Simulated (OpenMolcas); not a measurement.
# SiCl2OF (SMILES [O][Si](F)(Cl)Cl): a chain of runs, part 2 of 4

OpenMolcas 26.06. Earlier steps stand in the parts before.

## 4. The energy along one coordinate at CASPT2(3,3)/ANO-R1 (sfX2C, RICD fitting, ipea shift 0.25 Eh, pt2 variant SS) (run 3)

step3.inp

```
>>> COPY $CurrDir/step2.RasOrb $Project.RasOrb
>>> ForEach K in (1, 2, 3, 4, 5, 6, 7, 8, 9)

&GATEWAY
 Coord = $CurrDir/point$K.xyz
 Basis = ANO-R1
 Group = NoSym
 RICD

&SEWARD

&RASSCF
 FileOrb = $Project.RasOrb
 Spin = 2
 Nactel = 3 0 0
 Inactive = 31
 Ras2 = 3
 OrbListing = Nothing

&CASPT2
 Imaginary = 0.2
 Frozen = 17
>>> EndDo
```

Run with:

```bash
$ export MOLCAS_MEM=1860
$ pymolcas step3.inp > step3.log
```

Output:

```text
--- Start Module: gateway ---

                                              &GATEWAY

                       available to each process: 1.9 GB of memory, 1 thread

++    Symmetry information:
      ---------------------

                    Character Table for C1

                             E
                    a        1  x, y, xy, Rz, z, xz, Ry, yz, Rx, I
--

++    Basis set information:
      ----------------------

      Basis set label: O.ANO-R...3S2P1D.

      Electronic valence basis set:
      ------------------
      Associated Effective Charge   8.000000 au
      Associated Actual Charge      8.000000 au
      Nuclear Model: Finite nucleus - Gaussian distribution
        Gaussian exponent, Xi/bohr**(-2):  5.86314E+08

      Shell  nPrim  nBasis  Cartesian Spherical Contaminant
         s      13       3        X
         p       8       2        X
         d       4       1                 X

      Basis set label: SI.ANO-R...4S3P1D.

      Electronic valence basis set:
      ------------------
      Associated Effective Charge  14.000000 au
      Associated Actual Charge     14.000000 au
      Nuclear Model: Finite nucleus - Gaussian distribution
        Gaussian exponent, Xi/bohr**(-2):  4.34677E+08

      Shell  nPrim  nBasis  Cartesian Spherical Contaminant
         s      16       4        X
         p      11       3        X
         d       7       1                 X

      Basis set label: F.ANO-R...3S2P1D.

      Electronic valence basis set:
      ------------------
      Associated Effective Charge   9.000000 au
      Associated Actual Charge      9.000000 au
      Nuclear Model: Finite nucleus - Gaussian distribution
        Gaussian exponent, Xi/bohr**(-2):  5.35469E+08

      Shell  nPrim  nBasis  Cartesian Spherical Contaminant
         s      13       3        X
         p       8       2        X
         d       4       1                 X

      Basis set label: CL.ANO-R...4S3P1D.

      Electronic valence basis set:
      ------------------
      Associated Effective Charge  17.000000 au
      Associated Actual Charge     17.000000 au
      Nuclear Model: Finite nucleus - Gaussian distribution
        Gaussian exponent, Xi/bohr**(-2):  3.84638E+08

      Shell  nPrim  nBasis  Cartesian Spherical Contaminant
         s      17       4        X
         p      11       3        X
         d       7       1                 X
--

++    Molecular structure info:
      -------------------------

                    ************************************************
                    **** Cartesian Coordinates / bohr, angstrom ****
                    ************************************************

     Center  Label                x              y              z                     x              y              z
        1      O1               2.098186      -2.077879       0.898058              1.110312      -1.099566       0.475232
        2      SI2             -0.175533      -0.030171       0.370636             -0.092888      -0.015966       0.196132
        3      F3              -1.784846       0.331647       2.477620             -0.944500       0.175500       1.311100
        4      CL4             -2.236468      -1.501323      -2.464709             -1.183488      -0.794466      -1.304268
        5      CL5              1.475521       3.300093      -0.420971              0.780812       1.746334      -0.222768

                    ***************************************
                    *    InterNuclear Distances / bohr    *
                    ***************************************

               1 O1            2 SI2           3 F3            4 CL4           5 CL5
    1 O1       0.000000
    2 SI2      3.105008        0.000000
    3 F3       4.835159        2.675852        0.000000
    4 CL4      5.516325        3.801437        5.290592        0.000000
    5 CL5      5.572264        3.800431        5.276693        6.403853        0.000000

                    *******************************************
                    *    InterNuclear Distances / angstrom    *
                    *******************************************

               1 O1            2 SI2           3 F3            4 CL4           5 CL5
    1 O1       0.000000
    2 SI2      1.643100        0.000000
    3 F3       2.558656        1.416000        0.000000
    4 CL4      2.919114        2.011634        2.799661        0.000000
    5 CL5      2.948715        2.011102        2.792306        3.388773        0.000000
--

            Nuclear Potential Energy            375.38632618 au

--- Stop Module: gateway /rc=_RC_ALL_IS_WELL_ ---
--- Module gateway spent 1 second ---

--- Start Module: seward ---

                                              &SEWARD

                       available to each process: 1.9 GB of memory, 1 thread

               SEWARD will generate:
                  Multipole Moment integrals up to order  2
                  Kinetic Energy integrals
                  Nuclear Attraction integrals (finite nuclei - Gaussian type)
                  One-Electron Hamiltonian integrals
                  Velocity integrals
                  Relativistic X2C integrals
                  Orbital angular momentum around ( -0.2398   0.2643  -0.2190 )
                  Velocity quadrupole around ( -0.2398   0.2643  -0.2190 )
                  Atomic mean-field integrals
                  RI decomposed two-electron repulsion integrals stored Cholesky style
                   - acCD auxiliary basis
                   - CD Threshold:   1.00E-04

[... 112 lines left out ...]
      Convergence after 41 iterations
[... 12 lines left out ...]
      conf/sym  111     Coeff  Weight
[... 14 lines left out ...]
      RASSCF energy for state  1                  -1386.04670984
[... 42 lines left out ...]
      Dipole Moment (debye):
[... 133 lines left out ...]
      Imaginary shift                            0.20
[... 49 lines left out ...]
      Total energy:           -1386.7236918955
[... 270 lines left out ...]
                                         RASSCF iterations: Energy and convergence statistics
[... 22 lines left out ...]
      energy=   -1386.072864
[... 11 lines left out ...]
++    Final optimization conditions:
[... 17 lines left out ...]
      Von Neumann Entropy (Root   1) =  0.55525
[... 119 lines left out ...]
 ###    WARNING: User changed nr of frozen orbitals.                         ###
[... 87 lines left out ...]
      Reference energy:       -1386.0728638640
[... 210 lines left out ...]
      Nuclear repulsion energy =  360.90752876
[... 89 lines left out ...]
      printout of CI-coefficients larger than  0.05 for root  1
[... 9 lines left out ...]
      *                                                    Final results                                                     *
[... 19 lines left out ...]
::    RASSCF root number  1 Total energy:  -1386.06101586
[... 108 lines left out ...]
      Spin density orbitals for root   1 are written to the SPDORB.1 file
[... 99 lines left out ...]
  FINAL CASPT2 RESULT:
[... 30 lines left out ...]
::    CASPT2 Root  1     Total energy:  -1386.73454899
[... 267 lines left out ...]
      Note: transformation to natural orbitals
[... 8 lines left out ...]
      Natural orbitals and occupation numbers for root  1
[... 20 lines left out ...]
      Final state energy(ies):
[... 109 lines left out ...]
      Natural orbitals for root   1 are written to the RASORB.1 file
[... 72 lines left out ...]
 Compute H0 matrices for state    1
[... 35 lines left out ...]
      Reference weight:           0.81964
[... 281 lines left out ...]
      Convergence after 18 iterations
[... 12 lines left out ...]
      conf/sym  111     Coeff  Weight
[... 14 lines left out ...]
      RASSCF energy for state  1                  -1385.96004308
[... 42 lines left out ...]
      Dipole Moment (debye):
[... 132 lines left out ...]
      Imaginary shift                            0.20
[... 50 lines left out ...]
      Total energy:           -1386.6186252614
[... 272 lines left out ...]
                                         RASSCF iterations: Energy and convergence statistics
[... 22 lines left out ...]
      energy=   -1385.909770
[... 11 lines left out ...]
++    Final optimization conditions:
[... 17 lines left out ...]
      Von Neumann Entropy (Root   1) =  1.09130
[... 119 lines left out ...]
 ###    WARNING: User changed nr of frozen orbitals.                         ###
[... 87 lines left out ...]
      Reference energy:       -1385.9097700672
[... 208 lines left out ...]
      Nuclear repulsion energy =  324.28658212
[... 89 lines left out ...]
      printout of CI-coefficients larger than  0.05 for root  1
[... 10 lines left out ...]
      *                                                    Final results                                                     *
[... 19 lines left out ...]
::    RASSCF root number  1 Total energy:  -1385.88428128
[... 108 lines left out ...]
      Spin density orbitals for root   1 are written to the SPDORB.1 file
[... 97 lines left out ...]
  FINAL CASPT2 RESULT:
[... 30 lines left out ...]
::    CASPT2 Root  1     Total energy:  -1386.52065517
[... 266 lines left out ...]
      Note: transformation to natural orbitals
[... 10 lines left out ...]
      Natural orbitals and occupation numbers for root  1
[... 20 lines left out ...]
      Final state energy(ies):
[... 110 lines left out ...]
      Natural orbitals for root   1 are written to the RASORB.1 file
[... 72 lines left out ...]
 Compute H0 matrices for state    1
[... 32 lines left out ...]
      Reference weight:           0.82540
[... 281 lines left out ...]
      Convergence after  8 iterations
[... 12 lines left out ...]
      conf/sym  111     Coeff  Weight
[... 16 lines left out ...]
      RASSCF energy for state  1                  -1385.87602606
[... 42 lines left out ...]
      Dipole Moment (debye):
[... 59 lines left out ...]
      NBO located      1.001 non-bonded electrons on atom F3
      NBO located      0.998 non-bonded electrons on atom CL4
      NBO located      1.000 non-bonded electrons on atom CL4
      NBO located      1.000 non-bonded electrons on atom CL4
      NBO located      1.000 non-bonded electrons on atom CL4
      NBO located      1.000 non-bonded electrons on atom CL4
      NBO located      1.002 non-bonded electrons on atom CL5
      NBO located      0.998 non-bonded electrons on atom CL5
      NBO located      1.000 non-bonded electrons on atom CL5
      NBO located      1.000 non-bonded electrons on atom CL5
      NBO located      1.000 non-bonded electrons on atom CL5
      NBO located      1.000 non-bonded electrons on atom CL5
      The remaining   14.688 electrons are to be considered as diffuse
--

--

      Average orbitals are written to the RASORB file
      Natural orbitals for root   1 are written to the RASORB.1 file
      Spin density orbitals for root   1 are written to the SPDORB.1 file

--- Stop Module: rasscf /rc=_RC_ALL_IS_WELL_ ---
--- Module rasscf spent 1 second ---

--- Start Module: caspt2 ---

                                              &CASPT2

                       available to each process: 1.9 GB of memory, 1 thread

 ###############################################################################
 ###    WARNING: User changed nr of frozen orbitals.                         ###
 ###############################################################################

++    Wave function specifications:
      -----------------------------

      Number of closed shell electrons          28
      Number of electrons in active shells       3
      Max number of holes in RAS1 space          0
      Max number of electrons in RAS3 space      0
      Number of inactive orbitals               14
      Number of active orbitals                  3
      Number of secondary orbitals              48
      Spin quantum number                      0.5
      State symmetry                             1
      Number of CSFs                             8
      Number of CASSCF root(s) available         1
      CASPT2 state passed to geometry opt.       1
      A file JOBMIX will be created
      This is a CASSCF or RASSCF reference function
--

++    Orbital specifications:
      -----------------------

      Symmetry species                           1
                                                 a
      Frozen orbitals                           17
      Inactive orbitals                         14
      Active orbitals                            3
      Secondary orbitals                        48
      Deleted orbitals                           0
      Number of basis functions                 82
--

++    CASPT2 specifications:
      ----------------------

      Type of calculation                        SS-CASPT2
      Fock operator                              state-specific
      IPEA shift                                 0.25
      Real shift                                 0.00
      Imaginary shift                            0.20
      The input orbitals will be transformed to quasi-canonical
--

--------------------------------------------------------------------------------
 Estimated memory requirements:
  POLY3 :                   250248
  RHS:                      513860
  SIGMA :                   496960
  PRPCTL:                        0
 Available workspace:    232486838

++ CASPT2 computation for group   1

********************************************************************************
 Multi-State initialization phase begins for group   1
--------------------------------------------------------------------------------
********************************************************************************
 Compute H0 matrices for state    1
--------------------------------------------------------------------------------
--------------------------------------------------------------------------------
 H0 matrices have been computed.

********************************************************************************
  CASPT2 EQUATION SOLUTION
--------------------------------------------------------------------------------

  Total nr of CASPT2 parameters:
   Before reduction:      376233
   After  reduction:      369930

 Variance of |WF0>:       2.2740648329

 The contributions to the second order correlation energy in atomic units.
-----------------------------------------------------------------------------------------------------------------------------
  IT.      VJTU        VJTI        ATVX        AIVX        VJAI        BVAT        BJAT        BJAI        TOTAL       RNORM
-----------------------------------------------------------------------------------------------------------------------------
   1    -0.000001   -0.000140   -0.000001   -0.019775   -0.037930   -0.000917   -0.099437   -0.468389   -0.626590    0.002069
   2    -0.000001   -0.000139   -0.000001   -0.019828   -0.037949   -0.000921   -0.099543   -0.468422   -0.626804    0.000234
   3    -0.000001   -0.000139   -0.000001   -0.019831   -0.037949   -0.000921   -0.099545   -0.468421   -0.626807    0.000054
   4    -0.000001   -0.000139   -0.000001   -0.019830   -0.037948   -0.000921   -0.099542   -0.468420   -0.626802    0.000005
-----------------------------------------------------------------------------------------------------------------------------

  FINAL CASPT2 RESULT:

      Reference energy:       -1385.8760260576
      E2 (Non-variational):      -0.6268022273
      Shift correction:          -0.0033681432
      E2 (Variational):          -0.6301703704
      Total energy:           -1386.5061964280
      Residual norm:              0.0000009275
      Reference weight:           0.82585

      Contributions to the CASPT2 correlation energy
      Active & Virtual Only:         -0.0009218757
      One Inactive Excited:          -0.1193731682
      Two Inactive Excited:          -0.5065071834

++ Denominators, etc.
--------------------------------------------------------------------------------------------------------------
 Report on small energy denominators, large coefficients, and large energy contributions.
CASE  SYMM ACTIVE-MIX  NON-ACTIVE INDICES          DENOMINATOR     RHS VALUE       COEFFICIENT     CONTRIBUTION
VJTU     1  Mu1.0001  In1.028                       0.23957225     -0.00000258      0.00021376     -0.00000000
VJTU     1  Mu1.0002  In1.028                       0.24260087     -0.00000346     -0.00004920      0.00000000
VJTU     1  Mu1.0001  In1.029                       0.22152057      0.00000224     -0.00009320     -0.00000000
[... 21 lines of this table left out ...]
BJAIM    1  Se1.049 In1.030 Se1.049 In1.031         2.39272167      0.07812087     -0.03243835     -0.00253411
--

   (Skipping property calculation,
    use PROP keyword to activate)
--

  Total CASPT2 energies:
::    CASPT2 Root  1     Total energy:  -1386.50619643

  A NEW JOBIPH FILE NAMED 'JOBMIX' IS PREPARED.
********************************************************************************
--- Stop Module: caspt2 /rc=_RC_ALL_IS_WELL_ ---

>>> END FOREACH

.##################.
.# Happy landing! #.
.##################.

    Timing: Wall=70.52 User=63.81 System=6.40
```

Wall time 71 s (1 thread of Intel Xeon 6975P-C (Granite Rapids), shared host); peak memory 0.089 GiB.

The scan, from its lowest point:

```
F3–Si2 (Å)  energy (kJ/mol)
     1.416             67.5
     1.574              0.0
     1.731             39.0
     1.967            165.8
     2.282            343.4
     2.675            505.3
     3.148            600.6
     3.777            633.1
     4.721            638.6
```

(Part 2 of 4 ends here.)
